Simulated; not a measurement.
# Cu(NH3)Br (CuH3BrN): geometry optimisation

The runs use an electronic-structure code; RKS PBE0-D4/def2-SVPD.

### Step 1. Starting geometry

6 atoms, charge 0, spin multiplicity 1.

Atoms are counted from 1 here; the program's logs count them from 0.

Bond lengths: Cu1–N2 1.930 Å, Cu1–Br6 2.226 Å, N2–H3 1.029 Å, N2–H4 1.029 Å, N2–H5 1.029 Å. Angles: N2–Cu1–Br6 180.0°, Cu1–N2–H3 111.8°, Cu1–N2–H4 111.8°, Cu1–N2–H5 111.8°, H3–N2–H4 107.0°, H3–N2–H5 107.0°, H4–N2–H5 107.0°.

Geometry (Å):

```mol
BrCuH3N
  3D, bonds by distance, orders not assigned

  6  5  0  0  0  0  0  0  0  0999 V2000
   -0.0045    0.0042   -1.1068 Cu  0  0
    0.0027   -0.0029    0.8235 N   0  0
   -0.4148    0.8540    1.2107 H   0  0
    0.9573   -0.0705    1.2011 H   0  0
   -0.5295   -0.7965    1.2048 H   0  0
   -0.0111    0.0117   -3.3333 Br  0  0
  1  2  8  0
  1  6  8  0
  2  3  8  0
  2  4  8  0
  2  5  8  0
M  END
```

### Step 2. Relaxation

input.yaml

```yaml
crystal:
  periodic: [false, false, false]
  atoms:
    - { symbol: Cu, position_ang: [-0.00454, 0.004204, -1.106778] }
    - { symbol: "N", position_ang: [0.002653, -0.002866, 0.823492] }
    - { symbol: H, position_ang: [-0.414828, 0.85404, 1.210667] }
    - { symbol: H, position_ang: [0.957272, -0.070543, 1.201124] }
    - { symbol: H, position_ang: [-0.529506, -0.796542, 1.204757] }
    - { symbol: Br, position_ang: [-0.011062, 0.011707, -3.333253] }
basis:
  gaussian: { orbitals: def2-SVPD }
hamiltonian:
  xc: pbe0
  dispersion: d4
output:
  forces: true
relax:
  f_tol: 0.003
  max_steps: 120
```

The run is started by

```bash
dft run input.yaml --threads 1 --pin off --max-ram 2560MiB --backend cpu --events-out ev --progress --plain --runs-dir out
```

What time and memory should one allow on 1 thread of Arm Neoverse V1, shared host?

About 45 s, with a peak of 0.31 GiB.
